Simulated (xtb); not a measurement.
# ZnB2H2O (SMILES [BH]1O[BH][Zn]1) at GFN2-xTB

Aim: the vertical ionisation energy of ZnB2H2O at GFN2-xTB, from 2 runs. 

The results are computed with xtb 6.7.1 later snapshot.

### Step 1. The system as given

ZnB2H2O has 6 atoms, charge 0, and is taken as a singlet. SMILES: `[BH]1O[BH][Zn]1`. The shape is that of a PBE0-D4/def2-TZVP optimisation.

Bond lengths: B1–O2 1.387 Å, O2–B3 1.387 Å, B1–Zn4 2.147 Å, B3–Zn4 2.147 Å, B1–H5 1.197 Å, B3–H6 1.197 Å. Angles: B1–O2–B3 123.8°, O2–B1–Zn4 83.3°, O2–B3–Zn4 83.3°, B1–Zn4–B3 69.5°, O2–B1–H5 117.8°, Zn4–B1–H5 158.8°, O2–B3–H6 117.8°, Zn4–B3–H6 158.8°.

### Step 2. Energy and one-electron properties at GFN2-xTB

input.inp

```
$chrg 0
$spin 0
$cube
   step=0.5
$write
   density=true
$end
```

start.xyz

```xyz
6

B     -0.62720     0.54210    -0.89750
O      0.28590     0.51480     0.14640
B      0.60650    -0.62910     0.86270
Zn    -0.81110    -1.55230    -0.46010
H     -0.82240     1.59010    -1.44180
H      1.41040    -0.52950     1.74390
```

Started as:

```sh
$ xtb start.xyz -I input.inp --gfn 2 > xtb.out
```

Log:

```text
* xtb version 6.7.1
[...]
          :  # basis functions                  18          :
[...]
          :  # electrons                        16          :
[...]
          :  Hamiltonian                  GFN2-xTB          :
[...]
          :  net charge                          0          :
          :  unpaired electrons                  0          :
[...]
   *** convergence criteria satisfied after 15 iterations ***
[...]
         ::                     SUMMARY                     ::
         :::::::::::::::::::::::::::::::::::::::::::::::::::::
         :: total energy              -8.069274490289 Eh    ::
         :: gradient norm              0.055613512188 Eh/a0 ::
         :: HOMO-LUMO gap              1.642883151827 eV    ::
         ::.................................................::
         :: SCC energy                -8.111508534972 Eh    ::
         :: -> isotropic ES            0.059100402764 Eh    ::
         :: -> anisotropic ES         -0.001183742372 Eh    ::
         :: -> anisotropic XC         -0.002490601638 Eh    ::
         :: -> dispersion             -0.002685242745 Eh    ::
         :: repulsion energy           0.042234044683 Eh    ::
         :: add. restraining           0.000000000000 Eh    ::
         :: total charge              -0.000000000000 e     ::
         :::::::::::::::::::::::::::::::::::::::::::::::::::::
[...]
         8        2.0000           -0.3071824              -8.3589 (HOMO)
         9                         -0.2468075              -6.7160 (LUMO)
[...]
     #   Z          covCN         q      C6AA      α(0)
     1   5          2.588     0.245    18.363     7.291
     2   8          1.782    -0.367    20.178     6.066
     3   5          2.588     0.245    18.363     7.291
     4  30          1.915     0.112   124.097    21.761
     5   1          0.928    -0.117     6.205     3.895
     6   1          0.928    -0.117     6.205     3.895
[...]
     #   Z sym  total        # sym  WBO       # sym  WBO       # sym  WBO
 ---------------------------------------------------------------------------
     1   5      3.064 --     2      1.158     5      0.941     4      0.645
                             3      0.298
     2   8      2.449 --     1      1.158     3      1.158     4      0.129
     3   5      3.064 --     2      1.158     6      0.941     4      0.645
                             1      0.298
     4  30      1.455 --     1      0.645     3      0.645     2      0.129
     5   1      0.986 --     1      0.941
     6   1      0.986 --     3      0.941
 ---------------------------------------------------------------------------
[...]
molecular dipole:
                 x           y           z       tot (Debye)
 q only:       -0.509      -0.959      -0.282
   full:       -0.148      -0.279      -0.082       0.831
molecular quadrupole (traceless):
[...]
          | TOTAL ENERGY               -8.069274490289 Eh   |
          | GRADIENT NORM               0.055613512188 Eh/α |
          | HOMO-LUMO GAP               1.642883151827 eV   |
           -------------------------------------------------
[...]
```

Standard error:

```text
normal termination of xtb
```

It took 0.12 s on 1 thread of Arm Neoverse V2, shared host.

Atomic charges (e):

```
atom  Mulliken
  B1    +0.245
  O2    -0.367
  B3    +0.245
 Zn4    +0.112
  H5    -0.117
  H6    -0.117
```

### Step 3. The doublet cation

xcontrol

```
$cube
   step=0.4
$write
   density=true
   spin density=true
$end
```

mol.xyz

```xyz
6

B     -0.62720     0.54210    -0.89750
O      0.28590     0.51480     0.14640
B      0.60650    -0.62910     0.86270
Zn    -0.81110    -1.55230    -0.46010
H     -0.82240     1.59010    -1.44180
H      1.41040    -0.52950     1.74390
```

Started as:

```sh
$ xtb mol.xyz --input xcontrol --chrg 1 -u 1 -P 1 > run.log
```

Log:

```text
* xtb version 6.7.1
[...]
          :  # basis functions                  18          :
[...]
          :  # electrons                        15          :
[...]
          :  Hamiltonian                  GFN2-xTB          :
[...]
          :  net charge                          1          :
          :  unpaired electrons                  1          :
[...]
   *** convergence criteria satisfied after 12 iterations ***
[...]
         ::                     SUMMARY                     ::
         :::::::::::::::::::::::::::::::::::::::::::::::::::::
         :: total energy              -7.624837489302 Eh    ::
         :: gradient norm              0.094936057789 Eh/a0 ::
         :: HOMO-LUMO gap              1.224286295526 eV    ::
         ::.................................................::
         :: SCC energy                -7.667071533985 Eh    ::
         :: -> isotropic ES            0.173592036854 Eh    ::
         :: -> anisotropic ES         -0.003801395419 Eh    ::
         :: -> anisotropic XC         -0.000463627249 Eh    ::
         :: -> dispersion             -0.001988306265 Eh    ::
         :: repulsion energy           0.042234044683 Eh    ::
         :: add. restraining           0.000000000000 Eh    ::
         :: total charge               1.000000000000 e     ::
         :::::::::::::::::::::::::::::::::::::::::::::::::::::
[...]
         8        1.0000           -0.5828811             -15.8610 (HOMO)
         9                         -0.5378894             -14.6367 (LUMO)
[...]
     #   Z          covCN         q      C6AA      α(0)
     1   5          2.588     0.359    16.828     6.980
     2   8          1.782    -0.221    17.646     5.672
     3   5          2.588     0.359    16.828     6.980
     4  30          1.915     0.318   121.326    21.517
     5   1          0.928     0.093     1.852     2.128
     6   1          0.928     0.093     1.852     2.128
[...]
     #   Z sym  total        # sym  WBO       # sym  WBO       # sym  WBO
 ---------------------------------------------------------------------------
     1   5      2.965 --     2      1.231     5      0.937     4      0.532
                             3      0.245
     2   8      2.599 --     1      1.231     3      1.231     4      0.132
     3   5      2.965 --     2      1.231     6      0.938     4      0.532
                             1      0.245
     4  30      1.255 --     3      0.532     1      0.532     2      0.132
     5   1      0.990 --     1      0.937
     6   1      0.990 --     3      0.938
 ---------------------------------------------------------------------------
[...]
molecular dipole:
                 x           y           z       tot (Debye)
 q only:       -0.517      -1.020      -0.308
   full:       -0.550      -1.081      -0.326       3.193
molecular quadrupole (traceless):
[...]
          | TOTAL ENERGY               -7.624837489302 Eh   |
          | GRADIENT NORM               0.094936057789 Eh/α |
          | HOMO-LUMO GAP               1.224286295526 eV   |
           -------------------------------------------------
[...]
```

Standard error:

```text
normal termination of xtb
```

Run time: 0.24 s. Hardware: 1 thread of Arm Neoverse V2, shared host.

Atomic charges (e):

```csv
atom,Mulliken
B1,+0.359
O2,-0.221
B3,+0.359
Zn4,+0.318
H5,+0.093
H6,+0.093
```

### Step 4. Results

At GFN2-xTB:

| quantity | value |
| --- | --- |
| singlet ZnB2H2O: total energy | -8.06927 Eh |
| singlet ZnB2H2O: dipole moment | 0.83 D |
| singlet ZnB2H2O: HOMO energy | -8.36 eV |
| singlet ZnB2H2O: LUMO energy | -6.72 eV |
| singlet ZnB2H2O: HOMO–LUMO gap | 1.64 eV |
| singlet ZnB2H2O: dispersion energy | -7.05 kJ/mol |
| singlet ZnB2H2O: mean polarisability (D4 model) | 50.2 bohr³ |
| doublet cation: total energy | -7.62484 Eh |
| doublet cation: HOMO energy (partly filled) | -15.86 eV |
| doublet cation: LUMO energy | -14.64 eV |
| doublet cation: dispersion energy | -5.22 kJ/mol |
| doublet cation: mean polarisability (D4 model) | 45.4 bohr³ |
| vertical ionisation energy (to the doublet cation) | 12.094 eV |

In words: Removing an electron at fixed nuclei costs 12.09 eV (1167 kJ/mol). No empirical shift is applied, and without it xTB methods put this difference several eV too high. Mulliken charges (doublet cation) run from -0.22 on O2 to +0.36 on B1.
